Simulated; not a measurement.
# Mg2CdAuC6N6: from a guess to a relaxed structure, part 4 of 4

Aim: relax a trial structure of Mg2CdAuC6N6 and see where it ends.

DFT PBE, scalar-relativistic, plane waves, PAW. The steps go on from the part before.

### 6 Final relaxation

The end of the coarse run is made exact in the group found at a tolerance of 0.06 Å and reduced to its primitive cell.

File input.yaml:

```yaml
crystal:
  lattice:
    - [0.0, 5.8101664406, 5.8101664406]
    - [5.8101664406, 0.0, 5.8101664406]
    - [5.8101664406, 5.8101664406, 0.0]
  atoms:
    - { symbol: Mg, position: [0.25, 0.25, 0.25], spin: 0.58 }
    - { symbol: Mg, position: [0.75, 0.75, 0.75], spin: 0.58 }
    - { symbol: Cd, position: [0.0, 0.0, 0.0] }
    - { symbol: C, position: [0.7936107324, 0.2063892676, 0.2063892676] }
    - { symbol: C, position: [0.2063892676, 0.7936107324, 0.2063892676] }
    - { symbol: C, position: [0.2063892676, 0.2063892676, 0.7936107324] }
    - { symbol: C, position: [0.2063892676, 0.7936107324, 0.7936107324] }
    - { symbol: C, position: [0.7936107324, 0.2063892676, 0.7936107324] }
    - { symbol: C, position: [0.7936107324, 0.7936107324, 0.2063892676] }
    - { symbol: Au, position: [0.5, 0.5, 0.5], spin: 0.83 }
    - { symbol: "N", position: [0.692759912, 0.307240088, 0.307240088] }
    - { symbol: "N", position: [0.307240088, 0.692759912, 0.307240088] }
    - { symbol: "N", position: [0.307240088, 0.307240088, 0.692759912] }
    - { symbol: "N", position: [0.307240088, 0.692759912, 0.692759912] }
    - { symbol: "N", position: [0.692759912, 0.307240088, 0.692759912] }
    - { symbol: "N", position: [0.692759912, 0.692759912, 0.307240088] }
basis:
  ecutwfc: 420
kpoints:
  mp_grid: { grid: [6, 6, 6] }
hamiltonian:
  xc: pbe
scf:
  occupations: { method: gaussian, width: 0.1 }
output:
  forces: true
  stress: true
  eigenvalues: true
  populations: true
  write_density: true
  write_potential: true
  elf: true
  volumetric_format: npy
magnetization:
  spin_polarized: true
relax:
  adjacent_minimum: "off"
  f_tol: 0.01
  max_steps: 80
  cell: { stress_tol: 0.05 }
```

Started as:

```
> dft run input.yaml --threads 1 --pin off --max-ram 2560MiB --backend cpu --events-out ev --progress --plain --runs-dir out
```

Standard output:

```text
Warning: RAYON_NUM_THREADS=1 ignored (pool sized by the plan → 1); use --threads N
[... 12 set-up lines as earlier in the session ...]
Crystal: 16 atoms, lattice volume = 392.280 Å³
Basis set: ecut = 420 eV, 7727 PW (Γ), exchange–correlation on 120×120×120 points (8 copies of the dense FFT grid, shifted against one another)
Bands: 74, of which v1, the nominal top of the filled ones, is band 57 counted from 1 (56 counted from 0)
[... 1 set-up line as earlier in the session ...]
Space group: Fm-3m (ITA 225), of the structure as read, at distance tolerance 7.3e-5 Å
Magnetic group: BNS 225.116 (UNI 1618), of the structure as read, at distance tolerance 7.3e-5 Å
k-points: 16 of 216
[... 11 set-up lines as earlier in the session ...]
Starting moments: Σ|m| = 1.99 μB on 3 of 16 sites
[... 2 set-up lines as earlier in the session ...]
SCF iter   1: F=—  HF=-29074.730123 eV  |F-HF|=—  |Δ(HF+E_count)|=         —  Δρ=8.56e-2 (↑8.56e-2 ↓7.88e-2)  dr2=2.63e2  dr2_m=1.68e0  M=0.099 μB ∫|m|=0.494 μB  β_m=0.30  ethr=3.10e-3  ⟨swp⟩=6.8  Hψ=10146  notcnv=0
preconditioner: auto → Kerker (q_TF=auto, 2.217 Å⁻¹)  [metal: Δε(μ)=0.016 eV  Ē_g=9.318 eV  σ=0.100 eV  W_gap=0.09  n_scr=64 (ndim 8)  ℏωp=15.6 eV  f_vac=0.135  D(μ)=8.22/eV (n_scr^D=58)]
spin=Collinear: Kerker preconditioning applied to the charge; magnetization (m = ρ↑ − ρ↓) channel mixes plain (no charge-response kernel on spin).
SCF iter   2: F=—  HF=-29052.216925 eV  |F-HF|=—  |Δ(HF+E_count)|=    2.25e1  Δρ=4.28e-2 (↑3.22e-2 ↓4.28e-2)  dr2=2.43e1  dr2_m=8.75e-1  M=0.581 μB ∫|m|=0.595 μB  β_m=0.30  ethr=3.10e-3  ⟨swp⟩=3.3  Hψ=5584  notcnv=0  defer=288
preconditioner: auto → none  [metal: Δε(μ)=0.010 eV  Ē_g=9.115 eV  σ=0.100 eV  W_gap=0.06  n_scr=64 (ndim 8)  ℏωp=15.6 eV  f_vac=0.150  D(μ)=11.17/eV (n_scr^D=64)]
SCF iter   3: F=—  HF=-29049.478791 eV  |F-HF|=—  |Δ(HF+E_count)|=    2.74e0  Δρ=3.09e-2 (↑2.12e-2 ↓3.09e-2)  dr2=1.91e1  dr2_m=4.71e-1  M=0.918 μB ∫|m|=0.938 μB  β_m=0.30  ethr=3.10e-3  ⟨swp⟩=3.0  Hψ=5016  notcnv=0  defer=308
SCF iter   4: F=—  HF=-29046.564851 eV  |F-HF|=—  |Δ(HF+E_count)|=    2.91e0  Δρ=1.60e-2 (↑1.02e-2 ↓1.60e-2)  dr2=3.51e0  dr2_m=2.81e-1  M=1.638 μB ∫|m|=1.643 μB  β_m=0.30  ethr=3.10e-3  ⟨swp⟩=3.1  Hψ=3686  notcnv=0  defer=298
SCF iter   5: F=—  HF=-29048.166292 eV  |F-HF|=—  |Δ(HF+E_count)|=    1.60e0  Δρ=2.60e-2 (↑1.43e-2 ↓2.60e-2)  dr2=1.49e1  dr2_m=2.85e-1  M=0.541 μB ∫|m|=0.607 μB  β_m=0.30  ethr=3.10e-3  ⟨swp⟩=3.7  Hψ=3997  notcnv=0  defer=302
SCF iter   6: F=—  HF=-29047.060895 eV  |F-HF|=—  |Δ(HF+E_count)|=    1.11e0  Δρ=2.12e-2 (↑1.24e-2 ↓2.12e-2)  dr2=1.12e1  dr2_m=1.35e-1  M=0.711 μB ∫|m|=0.750 μB  β_m=0.30  ethr=3.10e-3  ⟨swp⟩=2.3  Hψ=2955  notcnv=0  defer=297
SCF iter   7: F=—  HF=-29047.685843 eV  |F-HF|=—  |Δ(HF+E_count)|=   6.25e-1  Δρ=1.88e-2 (↑1.12e-2 ↓1.88e-2)  dr2=9.37e0  dr2_m=7.76e-2  M=0.780 μB ∫|m|=0.819 μB  β_m=0.30  ethr=3.10e-3  ⟨swp⟩=4.0  Hψ=5113  notcnv=0  defer=300
SCF iter   8: F=—  HF=-29046.424464 eV  |F-HF|=—  |Δ(HF+E_count)|=    1.26e0  Δρ=1.08e-2 (↑4.06e-3 ↓1.08e-2)  dr2=2.12e0  dr2_m=7.17e-2  M=1.502 μB ∫|m|=1.515 μB  β_m=1.00  ethr=3.10e-3  ⟨swp⟩=3.0  Hψ=3122  notcnv=0  defer=298
SCF iter   9: F=—  HF=-29046.673914 eV  |F-HF|=—  |Δ(HF+E_count)|=   2.49e-1  Δρ=1.67e-2 (↑6.37e-3 ↓1.67e-2)  dr2=5.74e0  dr2_m=1.02e-1  M=1.576 μB ∫|m|=1.626 μB  β_m=0.30  ethr=1.87e-3  ⟨swp⟩=2.9  Hψ=3134  notcnv=0  defer=300
SCF iter  10: F=—  HF=-29046.436222 eV  |F-HF|=—  |Δ(HF+E_count)|=   2.38e-1  Δρ=5.02e-3 (↑5.02e-3 ↓3.76e-3)  dr2=8.20e-2  dr2_m=6.44e-2  M=2.753 μB ∫|m|=2.777 μB  β_m=1.00  ethr=1.87e-3  ⟨swp⟩=2.5  Hψ=2342  notcnv=0  defer=298
SCF iter  11: F=—  HF=-29046.616213 eV  |F-HF|=—  |Δ(HF+E_count)|=   1.80e-1  Δρ=5.51e-3 (↑3.24e-3 ↓5.51e-3)  dr2=8.23e-1  dr2_m=7.41e-3  M=2.997 μB ∫|m|=3.052 μB  β_m=0.30  ethr=7.25e-5  ⟨swp⟩=2.4  Hψ=3750  notcnv=0  defer=298
SCF iter  12: F=—  HF=-29046.560147 eV  |F-HF|=—  |Δ(HF+E_count)|=   5.61e-2  Δρ=3.01e-3 (↑3.01e-3 ↓8.28e-4)  dr2=1.18e-1  dr2_m=8.36e-3  M=2.993 μB ∫|m|=3.051 μB  β_m=1.00  ethr=7.25e-5  ⟨swp⟩=2.0  Hψ=2465  notcnv=0  defer=298
SCF iter  13: F=—  HF=-29046.572995 eV  |F-HF|=—  |Δ(HF+E_count)|=   1.28e-2  Δρ=6.49e-3 (↑1.32e-3 ↓6.49e-3)  dr2=2.83e-1  dr2_m=5.46e-2  M=2.988 μB ∫|m|=3.064 μB  β_m=0.30  ethr=7.25e-5  ⟨swp⟩=2.0  Hψ=2651  notcnv=0  defer=299
SCF iter  14: F=—  HF=-29046.574875 eV  |F-HF|=—  |Δ(HF+E_count)|=   1.88e-3  Δρ=2.25e-3 (↑7.44e-4 ↓2.25e-3)  dr2=2.64e-2  dr2_m=7.94e-3  M=2.999 μB ∫|m|=3.084 μB  β_m=0.30  ethr=7.25e-5  ⟨swp⟩=1.9  Hψ=2445  notcnv=0  defer=299
SCF iter  15: F=—  HF=-29046.577613 eV  |F-HF|=—  |Δ(HF+E_count)|=   2.74e-3  Δρ=1.27e-3 (↑4.64e-4 ↓1.27e-3)  dr2=7.56e-3  dr2_m=2.63e-3  M=3.000 μB ∫|m|=3.093 μB  β_m=0.30  ethr=2.33e-5  ⟨swp⟩=1.5  Hψ=2190  notcnv=0  defer=299
Mixer restart at iter 15: flushing history
spin-set hold released at iteration 15 (site moments contracting): the magnetisation degrees of freedom join the quasi-Newton model from the next iteration; the mixer history was flushed
SCF iter  16: F=—  HF=-29046.584294 eV  |F-HF|=—  |Δ(HF+E_count)|=   6.68e-3  Δρ=2.67e-3 (↑6.44e-4 ↓2.67e-3)  dr2=1.11e-1  dr2_m=4.31e-3  M=3.000 μB ∫|m|=3.100 μB  β_m=0.13  ethr=6.69e-6  ⟨swp⟩=2.0  Hψ=3463  notcnv=0  defer=299  recentre
SCF iter  17: F=—  HF=-29046.578540 eV  |F-HF|=—  |Δ(HF+E_count)|=   5.75e-3  Δρ=1.32e-3 (↑3.94e-4 ↓1.32e-3)  dr2=9.80e-3  dr2_m=2.61e-3  M=3.000 μB ∫|m|=3.096 μB  β_m=0.03  ethr=6.69e-6  ⟨swp⟩=2.0  Hψ=3339  notcnv=0  defer=299
SCF iter  18: F=—  HF=-29046.578535 eV  |F-HF|=—  |Δ(HF+E_count)|=   5.53e-6  Δρ=4.28e-4 (↑4.28e-4 ↓3.56e-4)  dr2=2.05e-4  dr2_m=5.22e-4  M=3.000 μB ∫|m|=3.098 μB  β_m=0.05  ethr=6.69e-6  ⟨swp⟩=1.0  Hψ=2068  notcnv=0  defer=299
SCF iter  19: F=—  HF=-29046.579609 eV  |F-HF|=—  |Δ(HF+E_count)|=   1.07e-3  Δρ=3.32e-4 (↑2.76e-4 ↓3.32e-4)  dr2=6.38e-5  dr2_m=3.23e-4  M=3.000 μB ∫|m|=3.104 μB  β_m=0.13  ethr=1.82e-7  ⟨swp⟩=2.0  Hψ=3917  notcnv=0  defer=299
SCF iter  20: F=—  HF=-29046.580149 eV  |F-HF|=—  |Δ(HF+E_count)|=   5.40e-4  Δρ=9.42e-5 (↑9.25e-5 ↓9.42e-5)  dr2=1.76e-5  dr2_m=2.75e-5  M=3.000 μB ∫|m|=3.114 μB  β_m=0.35  ethr=5.64e-8  ⟨swp⟩=3.0  Hψ=4862  notcnv=0  defer=299
SCF iter  21: F=—  HF=-29046.580135 eV  |F-HF|=—  |Δ(HF+E_count)|=   1.38e-5  Δρ=7.87e-5 (↑4.35e-5 ↓7.87e-5)  dr2=1.13e-5  dr2_m=1.28e-5  M=3.000 μB ∫|m|=3.116 μB  β_m=0.41  ethr=1.55e-8  ⟨swp⟩=2.5  Hψ=3382  notcnv=0  defer=299
SCF iter  22: F=—  HF=-29046.580144 eV  |F-HF|=—  |Δ(HF+E_count)|=   8.69e-6  Δρ=4.03e-5 (↑4.03e-5 ↓3.38e-5)  dr2=1.63e-6  dr2_m=4.66e-6  M=3.000 μB ∫|m|=3.118 μB  β_m=0.51  ethr=9.99e-9  ⟨swp⟩=2.0  Hψ=3125  notcnv=0  defer=299
SCF iter  23: F=—  HF=-29046.580150 eV  |F-HF|=—  |Δ(HF+E_count)|=   5.60e-6  Δρ=1.20e-5 (↑8.24e-6 ↓1.20e-5)  dr2=5.01e-7  dr2_m=3.15e-7  M=3.000 μB ∫|m|=3.121 μB  β_m=0.52  ethr=1.45e-9  ⟨swp⟩=3.0  Hψ=4265  notcnv=0  defer=299
SCF iter  24: F=—  HF=-29046.580150 eV  |F-HF|=—  |Δ(HF+E_count)|=   1.55e-7  Δρ=1.44e-5 (↑5.76e-6 ↓1.44e-5)  dr2=1.44e-6  dr2_m=2.90e-7  M=3.000 μB ∫|m|=3.121 μB  β_m=0.75  ethr=4.43e-10  ⟨swp⟩=2.0  Hψ=3279  notcnv=0  defer=299
SCF iter  25: F=—  HF=-29046.580150 eV  |F-HF|=—  |Δ(HF+E_count)|=   7.46e-8  Δρ=7.91e-6 (↑2.16e-6 ↓7.91e-6)  dr2=5.77e-7  dr2_m=6.82e-8  M=3.000 μB ∫|m|=3.122 μB  β_m=0.65  ethr=4.43e-10  ⟨swp⟩=2.0  Hψ=2668  notcnv=0  defer=299
SCF iter  26: F=-29046.580150 eV  HF=-29046.580150 eV  |F-HF|=8.14e-9  |Δ(HF+E_count)|=   1.77e-8  Δρ=9.93e-7 (↑9.93e-7 ↓6.88e-7)  dr2=9.91e-9  dr2_m=7.16e-10  M=3.000 μB ∫|m|=3.122 μB  ethr=8.85e-11  ⟨swp⟩=17.2  Hψ=19822  notcnv=0
SCF 1 converged in 26 iterations: F = -29046.580150 eV  dr2 = 9.91e-9
relax step   1: F+E_penalty+E_count = -29046.58014989 eV  Δ(F+E_penalty+E_count) = +0.000e0 eV  max|allowed force component| = 1.226e-1 eV/Å  Δτ_max = 0.0000 Å  P = +0.103 GPa  Ω = 392.280 Å³  (26 SCF iters, dr2 threshold 1.00e-7 eV, accepted)
[... 17 lines left out ...]
relax step   2: F+E_penalty+E_count = -29046.57865508 eV  Δ(F+E_penalty+E_count) = +1.495e-3 eV  max|allowed force component| = 1.491e-2 eV/Å  Δτ_max = 0.0080 Å  P = -0.015 GPa  Ω = 394.865 Å³  energy of the carried Pulay correction = -3.691e-3 eV  (9 SCF iters, dr2 threshold 9.40e-7 eV, accepted)
[... 27 lines left out ...]
relax step   4: F+E_penalty+E_count = -29046.58252582 eV  Δ(F+E_penalty+E_count) = -3.344e-3 eV  max|allowed force component| = 1.841e-3 eV/Å  Δτ_max = 0.0000 Å  P = +0.015 GPa  Ω = 394.560 Å³  stress off target by 1.52e-2 GPa  SCF on the basis re-selected at this cell (its energy is not comparable with the rows above)  (10 SCF iters)
[... 1 line left out ...]
SCF converged after 10 iterations
Magnetization: 3.0000 μB (58.0000 up, 55.0000 down)
Absolute magnetization: 3.1247 μB (∫|ρ↑−ρ↓|, with the PAW one-centre terms)
Spin contamination: 0.0036 ħ² per cell (⟨S²⟩ above its minimum at these occupations)
Per-site moments (μB) at R_I (Å): [(0.5314051481759174, 1.7105413083037044), (0.5314051481759171, 1.7105413083037044), (0.019775675678813845, 0.9938742946945999), (0.012184151521649183, 0.4831527763916794), (0.012184151521649153, 0.4831527763916794), (0.012184151521649181, 0.4831527763916796), (0.012184151521649145, 0.4831527763916794), (0.01218415152164915, 0.4831527763916794), (0.012184151521649105, 0.4831527763916787), (0.756346853563912, 0.924301505345068), (0.056773125726268296, 0.4831527763916794), (0.056773125726268296, 0.4831527763916794), (0.056773125726268324, 0.4831527763916796), (0.05677312572626829, 0.4831527763916794), (0.05677312572626828, 0.4831527763916794), (0.05677312572626802, 0.4831527763916787)]
Free energy (F): -29046.582526 eV
Harris-Foulkes:  -29046.582526 eV  (|F-HF|=3.64e-12)
Internal energy: -29046.531973 eV  (E = F + TS)
E sigma→0 (E₀):  -29046.557250 eV
Entropy (-TS):   -0.050552 eV (-3.160 meV/atom)
Fermi energy:    1.406832 eV
--- Per-component energies (eV) ---
  E_band       = -2332.171580
  E_kinetic    = 2520.262928
  E_local      = -16888.350567  (includes V_loc(G=0)·N_el)
  E_nonlocal   = 761.671182
  E_hartree    = 6868.483382
  E_xc         = -1080.653522
  E_vxc        = -1343.897003  (∫ρ·V_xc dr)
  E_paw        = -15737.009471  (= ΣΔE_a)
  E_vpaw       = -1118.826983  (= ΣTr[D̂ρ^β])
  E_aug_tail   = 0.001982  (compensation charges beyond the density's cutoff)
  E_ewald      = -5490.937888
  E_smearing   = -0.050552  (= −TS)
  E_closure    = 0.000000  (closes the sum)
  Σ components = -29046.582526   (vs F -29046.582526, Δ=0.00e0)
--- Forces (eV/Å), atoms counted from 1 ---
  atom   1  Mg    -0.00000000     0.00000000     0.00000000
  atom   2  Mg    -0.00000000    -0.00000000    -0.00000000
  atom   3  Cd     0.00000000    -0.00000000     0.00000000
  atom   4  C     -0.00011217    -0.00000000    -0.00000000
  atom   5  C     -0.00000000    -0.00011217    -0.00000000
  atom   6  C      0.00000000     0.00000000    -0.00011217
  atom   7  C      0.00011217     0.00000000     0.00000000
  atom   8  C      0.00000000     0.00011217     0.00000000
  atom   9  C     -0.00000000    -0.00000000     0.00011217
  atom  10  Au     0.00000000     0.00000000     0.00000000
  atom  11  N     -0.00184075     0.00000000     0.00000000
  atom  12  N      0.00000000    -0.00184075     0.00000000
  atom  13  N     -0.00000000     0.00000000    -0.00184075
  atom  14  N      0.00184075    -0.00000000    -0.00000000
  atom  15  N     -0.00000000     0.00184075    -0.00000000
  atom  16  N      0.00000000    -0.00000000     0.00184075
  max |Σ_I F_I| component: 1.08e-17 eV/Å
--- Stress (GPa, compression-positive) ---
        0.015201      -0.000000       0.000000
       -0.000000       0.015201      -0.000000
        0.000000      -0.000000       0.015201
  P = ⅓ Tr σ = 0.0152 GPa (0.152 kbar)
--- Band table (eV; the first three rows and the last of 32) ---
[... 4 lines left out ...]
--- Relaxed structure (3 steps of the walk, 3 accepted, 1 SCFs on fresh bases) ---
  F+E_penalty+E_count = -29046.58252582 eV   max|allowed force component| = 1.841e-3 eV/Å   (the final SCF, on the basis selected at the relaxed cell)
  cell:  # Å, volume = 394.5599 Å³
    - [2.6412338623642373e-34, 5.821402609530541, 5.821402609530541]
    - [5.821402609530541, 1.787360970914156e-34, 5.821402609530541]
    - [5.821402609530541, 5.821402609530541, -1.1763144029067555e-34]
  atoms:
    - { symbol: Mg, position: [0.25, 0.25, 0.25] }
    - { symbol: Mg, position: [0.75, 0.75, 0.75] }
    - { symbol: Cd, position: [1.8660432253873665e-20, -1.8660432253873936e-20, 4.665108063469296e-21] }
    - { symbol: C, position: [0.7930574132067314, 0.2069425867932686, 0.2069425867932686] }
    - { symbol: C, position: [0.2069425867932686, 0.7930574132067314, 0.2069425867932686] }
    - { symbol: C, position: [0.20694258679326855, 0.20694258679326855, 0.7930574132067314] }
    - { symbol: C, position: [0.2069425867932685, 0.7930574132067315, 0.7930574132067316] }
    - { symbol: C, position: [0.7930574132067315, 0.2069425867932685, 0.7930574132067316] }
    - { symbol: C, position: [0.7930574132067315, 0.7930574132067315, 0.2069425867932685] }
    - { symbol: Au, position: [0.5, 0.5, 0.5] }
    - { symbol: N, position: [0.6924562749173391, 0.3075437250826609, 0.3075437250826609] }
    - { symbol: N, position: [0.3075437250826609, 0.6924562749173391, 0.3075437250826609] }
    - { symbol: N, position: [0.3075437250826609, 0.3075437250826609, 0.6924562749173391] }
    - { symbol: N, position: [0.3075437250826608, 0.6924562749173392, 0.6924562749173391] }
    - { symbol: N, position: [0.6924562749173392, 0.3075437250826608, 0.6924562749173391] }
    - { symbol: N, position: [0.6924562749173392, 0.6924562749173392, 0.3075437250826608] }
--- Löwdin populations: 16 sites ---
  site symbol       q [e]    m [muB]
     0     Mg      9.3068     0.6728
     1     Mg      9.3068     0.6728
     2     Cd     18.5637     0.0125
     3      C      4.2426     0.0116
     4      C      4.2426     0.0116
     5      C      4.2426     0.0116
     6      C      4.2426     0.0116
     7      C      4.2426     0.0116
     8      C      4.2426     0.0116
     9     Au     17.7561     0.7066
    10      N      5.2923     0.1337
    11      N      5.2923     0.1337
    12      N      5.2923     0.1337
    13      N      5.2923     0.1337
    14      N      5.2923     0.1337
    15      N      5.2923     0.1337
  spilling = 0.007584 (of n_electrons = 113.000000)
```

Run time: 4.7 min. Hardware: 1 thread of AMD EPYC 7R43 (Zen 3), shared host; peak memory 1.2 GiB.

Relaxation path:

| step | energy from step 1 (eV/cell) | largest force component (eV/Å) | pressure (GPa) | volume (Å³) |
| --- | --- | --- | --- | --- |
| 1 | 0.0000 | 0.1226 | 0.10 | 392.28 |
| 2 | 0.0015 | 0.0149 | -0.01 | 394.87 |
| 3 | 0.0010 | 0.0016 | 0.00 | 394.56 |
| 4 | -0.0024 | 0.0018 | 0.02 | 394.56 |

Step 1 is the start. Step 4 repeats the geometry before it on a plane-wave basis chosen anew for that cell, so its energy need not be comparable with the rows above.

|  | before | after | change |
| --- | --- | --- | --- |
| a (Å) | 8.217 | 8.233 | +0.2 % |
| b (Å) | 8.217 | 8.233 | +0.2 % |
| c (Å) | 8.217 | 8.233 | +0.2 % |
| volume (Å³/atom) | 24.52 | 24.66 | +0.6 % |
| shortest distance (Å) | 1.172 | 1.171 | -0.1 % |
| space group (0.01 Å) | Fm-3m | Fm-3m | same |

Forces and stress were held to the start's 48 operations: a distortion of lower symmetry was not tested.

Per atom:

```
atom  moment in the atom's sphere (μB)  Löwdin electrons
 Mg1                              0.53              9.31
 Mg2                              0.53              9.31
 Cd3                              0.02             18.56
  C4                              0.01              4.24
  C5                              0.01              4.24
  C6                              0.01              4.24
  C7                              0.01              4.24
  C8                              0.01              4.24
  C9                              0.01              4.24
Au10                              0.76             17.76
 N11                              0.06              5.29
 N12                              0.06              5.29
 N13                              0.06              5.29
 N14                              0.06              5.29
 N15                              0.06              5.29
 N16                              0.06              5.29
```

The Löwdin counts miss 0.86 of the 113 electrons, which the atomic orbitals do not span, so they are no charges.

Density in a lattice plane of the grid's cell (edges 8.23 and 8.23 Å, at 0.207 of the third edge), which holds C.

Values in e/Å³, 12 rows by 12 columns:
```
 0.12  0.29  0.36  0.12  0.03  0.01  0.01  0.06  0.21  0.40  0.19  0.11
 0.09  0.49  1.75  1.10  0.26  0.04  0.02  0.11  0.56  1.43  1.27  0.19
 0.06  0.14  0.97  1.97  1.39  0.26  0.03  0.09  0.70  2.03  1.43  0.40
 0.04  0.02  0.10  0.37  0.74  0.43  0.07  0.03  0.19  0.70  0.56  0.21
 0.02  0.01  0.01  0.04  0.08  0.11  0.05  0.03  0.03  0.09  0.11  0.06
 0.01  0.02  0.02  0.02  0.01  0.02  0.02  0.05  0.07  0.03  0.02  0.01
 0.01  0.04  0.07  0.06  0.03  0.01  0.02  0.11  0.43  0.26  0.04  0.01
 0.01  0.05  0.31  1.63  0.09  0.03  0.01  0.08  0.74  1.39  0.26  0.03
 0.02  0.03  0.14 11.84  1.63  0.06  0.02  0.04  0.37  1.97  1.10  0.12
 0.03  0.01  0.04  0.14  0.31  0.07  0.02  0.01  0.10  0.97  1.75  0.36
 0.05  0.01  0.01  0.03  0.05  0.04  0.02  0.01  0.02  0.14  0.49  0.29
 0.07  0.05  0.03  0.02  0.01  0.01  0.01  0.02  0.04  0.06  0.09  0.12
```
Columns run along the first of these edges and rows up along the second, over one cell in 12 and 12 even steps from the bottom left corner. Atoms in the plane (fractional): C at (0.79, 0.21), C at (0.21, 0.79), C at (0.79, 0.79).

ELF in the same plane.

Ten even steps from '0' (0.01) to '9' (0.94):
```
136764200000001367741000
159987542000013567997210
159975765310014676589830
038961587640014688417982
015983588763003678843896
201577788875101478887776
200145667776200147777654
000001245554100002555432
000000001221000000012210
002553100000001221000000
047877751000013666410000
277311258400014677753000
176112212750014688875300
047114441273003578887520
016513344047101467546641
002741343127300367413764
200375111038500047888986
200015764477300003799996
000000158874100000146653
001210000110000121001111
```
Columns run along the first of these edges and rows up along the second, over one cell in 24 and 20 even steps from the bottom left corner. Atoms in the plane (fractional): C at (0.79, 0.21), C at (0.21, 0.79), C at (0.79, 0.79).

Both are smooth fields of the valence electrons: close to the nuclei they are not physical.

Spin density (up less down) in a lattice plane of the grid's cell (edges 8.23 and 8.23 Å, at 0.207 of the third edge), which holds C.

Ten even steps from '0' (0.00 e/Å³) to '9' (0.04 e/Å³):
```
011000011111110000111000
112200000000000000121100
112550000000000000065210
012486731110001113778411
001111992221001123990111
000000132231000132231000
000000000121100012210000
111110000111000001110000
111211110000000000000001
123333211100000110000011
235666532110001121100011
246899975311001133210011
247987798631100112210011
136986668853110004730001
124796766974210001990000
113589766985311000071000
011357999986321000168310
001124578865321100124311
000112234443211000011111
000001112222111000000110
```
Columns run along the first of these edges and rows up along the second, over one cell in 24 and 20 even steps from the bottom left corner. Atoms in the plane (fractional): C at (0.79, 0.21), C at (0.21, 0.79), C at (0.79, 0.79).

The highest ELF values outside the cores: 0.96 beside C, off the lines to its neighbours, 0.6 Å from C; 0.90 in the shell around N, 0.6 Å from N; 0.88 beside Mg, off the lines to its neighbours, 1.5 Å from Mg.

### 7 Outcome

The summary covers parts 1 to 4. Changes of volume or cell count from the first structure of part 1.

| quantity | value |
| --- | --- |
| symmetry at the end (tolerance 0.05 Å) | space group Fm-3m (No. 225) |
| conventional cell | a = 11.643 Å, b = 11.643 Å, c = 11.643 Å, α = 90.00°, β = 90.00°, γ = 90.00° |
| volume | 24.66 Å³/atom |
| energy over the elements (uncorrected; H, N, O, F and Cl as molecules) | +0.91 eV/atom |
| gap on the mesh | none (metal) |
| total moment | 3.00 μB/cell |

In words: The space group Fm-3m (No. 225) is kept, and the volume per atom grows by 42.1 % from the first guess. The formation energy is positive, so the separate elements lie lower. No finished test with a distortion of lower symmetry is shown, so the end may be a saddle point. The runs treat Au without spin-orbit coupling. Other magnetic orders were not searched.
